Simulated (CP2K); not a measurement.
# GeH3Cl (GeClH3) at GFN2-xTB

Aim: the energy change on altering one bond length of GeH3Cl (GeClH3) at GFN2-xTB, from 2 runs. Input form: an ASE script.

The results are computed with CP2K 2026.2.

2 further runs of the same task are left out: 2 set aside as unsound or not needed.

### 1 The system as given

GeH3Cl has 5 atoms, charge 0, and is taken as a singlet. SMILES: `[H][Ge]([H])([H])[Cl]`. The shape comes from GFN2-xTB, which is rough for such elements, and wasn't checked as a minimum.

Bond lengths: Ge1–Cl2 2.085 Å, Ge1–H3 1.500 Å, Ge1–H4 1.500 Å, Ge1–H5 1.500 Å. Angles: Cl2–Ge1–H3 108.9°, Cl2–Ge1–H4 108.9°, Cl2–Ge1–H5 109.0°, H3–Ge1–H4 110.0°, H3–Ge1–H5 110.0°, H4–Ge1–H5 110.0°.

### 2 Energy and forces at GFN2-xTB

molecule.xyz reads:

```xyz
5

Ge    -0.000930     0.001050    -0.125220
Cl     0.012430    -0.018860     1.959980
H      1.414720     0.010340    -0.620760
H     -0.717310     1.232700    -0.593990
H     -0.708910    -1.225240    -0.620000
```

cp2k_ase.py reads:

```python
import numpy as np
from ase.io import read
from ase.calculators.cp2k import CP2K

atoms = read("molecule.xyz")
atoms.set_cell([18.1, 18.5, 18.6])
atoms.center()
template = """
&FORCE_EVAL
   METHOD QS
   &DFT
      ! Quickstep
      &QS
         METHOD XTB
         EPS_DEFAULT 1.0E-10
         &XTB
            GFN_TYPE TBLITE
            &TBLITE
               METHOD GFN2
            &END TBLITE
            CHECK_ATOMIC_CHARGES F
         &END XTB
      &END QS
      ! no periodic images
      &POISSON
         PERIODIC NONE
         POISSON_SOLVER ANALYTIC
      &END POISSON
      ! self-consistent field
      &SCF
         SCF_GUESS ATOMIC
         EPS_SCF 1.0E-07
         MAX_SCF 150
         ADDED_MOS 2
         &DIAGONALIZATION
            ALGORITHM STANDARD
         &END DIAGONALIZATION
         &MIXING
            METHOD DIRECT_P_MIXING
            ALPHA 0.4
         &END MIXING
         &SMEAR ON
            METHOD FERMI_DIRAC
            ELECTRONIC_TEMPERATURE [K] 300
         &END SMEAR
      &END SCF
      ! extra output
      &PRINT
         &MOMENTS
            PERIODIC F
            REFERENCE COM
            MAX_MOMENT 1
         &END MOMENTS
         &MO ON
            ENERGIES T
            OCCUPATION_NUMBERS T
            NDIGITS 6
            &EACH
               QS_SCF 0
            &END EACH
            ADD_LAST NUMERIC
         &END MO
         &HIRSHFELD OFF
         &END HIRSHFELD
      &END PRINT
   &END DFT
   &SUBSYS
   &END SUBSYS
&END FORCE_EVAL
"""
calc = CP2K(command="cp2k.psmp -s", label="mol", inp=template, basis_set=None, basis_set_file=None, potential_file=None, pseudo_potential=None, xc=None, cutoff=None, max_scf=None, charge=None, uks=False,
            force_eval_method=None, print_level="LOW", poisson_solver=None, stress_tensor=False)
atoms.calc = calc
e = atoms.get_potential_energy()
f = atoms.get_forces()
print(f"energy = {e:.6f} eV")
print("forces (eV/angstrom):")
for s, v in zip(atoms.get_chemical_symbols(), f):
    print(f"{s:2s} {v[0]:10.5f} {v[1]:10.5f} {v[2]:10.5f}")
```

Command:

```console
$ OMP_NUM_THREADS=1 python cp2k_ase.py
```

Log:

```text
energy = -218.932950 eV
forces (eV/angstrom):
Ge    0.00033    0.00185    0.00158
Cl    0.00008   -0.00177    0.00030
H    -0.00001    0.00095   -0.00045
H     0.00064   -0.00238   -0.00222
H    -0.00104    0.00135    0.00080
```

mol.out:

```text
CP2K| version string:                                       CP2K version 2026.2
 CP2K| Input file name                                                   mol.inp

 GLOBAL| Basis set file name                                           BASIS_SET
 GLOBAL| Potential file name                                           POTENTIAL
 GLOBAL| Coordinate file name                                      __STD_INPUT__
 GLOBAL| Method name                                                        CP2K
 GLOBAL| Project name                                                        mol
 GLOBAL| Run type                                                   ENERGY_FORCE
 GLOBAL| FFT library                                                       FFTW3
 GLOBAL| Diagonalization library                                       ScaLAPACK
 GLOBAL| Global print level                                                  LOW
 GLOBAL| Total number of message passing processes                             1
 GLOBAL| Number of threads for this process                                    1
 GLOBAL| CPU model name                                                  UNKNOWN

 GENERATE|  Preliminary Number of Bonds generated:                             0
 GENERATE|  Achieved consistency in connectivity generation.

 *** WARNING in qs_kind_types.F:2330 :: Information provided in the input ***
[... 5 lines left out ...]
 *** WARNING in qs_kind_types.F:2330 :: Information provided in the input ***
[... 74 lines left out ...]
  *** SCF run converged in    12 steps ***
[... 2 lines left out ...]
  Repulsive potential energy:                                   0.02278070907641
[... 1 line left out ...]
  Self-consistent dispersion energy:                           -0.00205290656370
[... 2 lines left out ...]
  Electronic entropic energy:                                  -0.00000000000000
[... 2 lines left out ...]
  Total energy:                                                -8.04563822028206
[... 2 lines left out ...]
 TB_DIPOLE| Dipole type                                             non-periodic
[... 1 line left out ...]
 TB_DIPOLE| Moment [a.u.]          -0.00359750       0.00492715      -0.53107289
[... 1 line left out ...]
 TB_DIPOLE| Derivative [a.u.]       0.00000000       0.00000000       0.00000000
[... 39 lines left out ...]
 -------------------------------------------------------------------------------
```

It took 0.78 s on 1 thread of Arm Neoverse V1, shared host.

### 3 The distorted shape, same level

molecule.xyz reads:

```xyz
5

Ge     0.140648     0.001979    -0.174778
Cl     0.154008    -0.017931     1.910422
H      1.414720     0.010340    -0.620760
H     -0.575732     1.233629    -0.643548
H     -0.567332    -1.224311    -0.669558
```

run.py reads:

```python
import numpy as np
from ase.io import read
from ase.calculators.cp2k import CP2K

atoms = read("molecule.xyz")
atoms.set_cell([18.0, 18.5, 18.6])
atoms.center()
cp2k_input = """
&FORCE_EVAL
    METHOD QUICKSTEP
    &DFT
        CHARGE 0
        MULTIPLICITY 1
        &QS
            METHOD XTB
            EPS_DEFAULT 1.0E-10
            &XTB
                GFN_TYPE TBLITE
                &TBLITE
                    METHOD GFN2
                &END TBLITE
                CHECK_ATOMIC_CHARGES F
            &END XTB
        &END QS
        &POISSON
            PERIODIC NONE
            POISSON_SOLVER ANALYTIC
        &END POISSON
        &SCF
            SCF_GUESS ATOMIC
            EPS_SCF 1.0E-07
            MAX_SCF 150
            ADDED_MOS 2
            &DIAGONALIZATION
                ALGORITHM STANDARD
            &END DIAGONALIZATION
            &MIXING
                METHOD DIRECT_P_MIXING
                ALPHA 0.4
            &END MIXING
            &SMEAR ON
                METHOD FERMI_DIRAC
                ELECTRONIC_TEMPERATURE [K] 300
            &END SMEAR
        &END SCF
        &PRINT
            &MOMENTS
                PERIODIC F
                REFERENCE COM
                MAX_MOMENT 1
            &END MOMENTS
            &MO ON
                ENERGIES T
                OCCUPATION_NUMBERS T
                NDIGITS 6
                &EACH
                    QS_SCF 0
                &END EACH
                ADD_LAST NUMERIC
            &END MO
            &HIRSHFELD OFF
            &END HIRSHFELD
        &END PRINT
    &END DFT
    # structure
    &SUBSYS
    &END SUBSYS
&END FORCE_EVAL
"""
cp2k = CP2K(command="cp2k.psmp -s", label="gas", inp=cp2k_input, basis_set=None, basis_set_file=None, potential_file=None, pseudo_potential=None, xc=None, cutoff=None, max_scf=None, charge=None, uks=False,
            force_eval_method=None, print_level="LOW", poisson_solver=None, stress_tensor=False)
atoms.calc = cp2k
print("E / eV:", round(atoms.get_potential_energy(), 6))
forces = atoms.get_forces()
print(np.array2string(forces, precision=5, suppress_small=True))
print("largest force / (eV/A): %.4f" % np.linalg.norm(forces, axis=1).max())
```

Command:

```console
$ OMP_NUM_THREADS=1 python run.py
```

Log:

```text
E / eV: -218.692282
[[-3.56682 -0.02068  1.15942]
 [-0.01992 -0.0022   0.0355 ]
 [ 3.68727  0.02499 -1.25313]
 [-0.04911 -0.06163  0.02696]
 [-0.05143  0.05953  0.03125]]
largest force / (eV/A): 3.8945
```

gas.out:

```text
CP2K| version string:                                       CP2K version 2026.2
 CP2K| Input file name                                                   gas.inp

 GLOBAL| Basis set file name                                           BASIS_SET
 GLOBAL| Potential file name                                           POTENTIAL
 GLOBAL| Coordinate file name                                      __STD_INPUT__
 GLOBAL| Method name                                                        CP2K
 GLOBAL| Project name                                                        gas
 GLOBAL| Run type                                                   ENERGY_FORCE
 GLOBAL| FFT library                                                       FFTW3
 GLOBAL| Diagonalization library                                       ScaLAPACK
 GLOBAL| Global print level                                                  LOW
 GLOBAL| Total number of message passing processes                             1
 GLOBAL| Number of threads for this process                                    1
 GLOBAL| CPU model name                                                  UNKNOWN

 GENERATE|  Preliminary Number of Bonds generated:                             0
 GENERATE|  Achieved consistency in connectivity generation.

 *** WARNING in qs_kind_types.F:2330 :: Information provided in the input ***
[... 5 lines left out ...]
 *** WARNING in qs_kind_types.F:2330 :: Information provided in the input ***
[... 77 lines left out ...]
  *** SCF run converged in    15 steps ***
[... 2 lines left out ...]
  Repulsive potential energy:                                   0.03880206696101
[... 1 line left out ...]
  Self-consistent dispersion energy:                           -0.00203697076196
[... 2 lines left out ...]
  Electronic entropic energy:                                  -0.00000000000000
[... 2 lines left out ...]
  Total energy:                                                -8.03679384088440
[... 2 lines left out ...]
 TB_DIPOLE| Dipole type                                             non-periodic
[... 1 line left out ...]
 TB_DIPOLE| Moment [a.u.]           0.08393151       0.00542252      -0.55087849
[... 1 line left out ...]
 TB_DIPOLE| Derivative [a.u.]       0.00000000       0.00000000       0.00000000
[... 39 lines left out ...]
 -------------------------------------------------------------------------------
```

Run time: 0.78 s. Hardware: 1 thread of Arm Neoverse V1, shared host.

### 4 Summary of results

Level: GFN2-xTB.

| quantity | value |
| --- | --- |
| first shape: total energy | -8.04564 Eh |
| first shape: dipole moment (from atomic charges alone) | 1.35 D |
| first shape: HOMO energy | -11.74 eV |
| first shape: LUMO energy | -4.17 eV |
| first shape: HOMO–LUMO gap | 7.57 eV |
| distorted shape: total energy | -8.03679 Eh |
| distorted shape: dipole moment (from atomic charges alone) | 1.42 D |
| distorted shape: HOMO energy | -11.74 eV |
| distorted shape: LUMO energy | -4.23 eV |
| distorted shape: HOMO–LUMO gap | 7.51 eV |
| energy change with the Ge1–H3 bond shortened from 1.500 to 1.350 Å | 0.241 eV |

With the Ge1–H3 bond shortened from 1.500 to 1.350 Å the energy rises by 0.24 eV (23.2 kJ/mol). The dipole (first shape) comes from point charges on the atoms alone, without atomic dipoles, so it is partial. The dipole (distorted shape) comes from point charges on the atoms alone, without atomic dipoles, so it is partial.
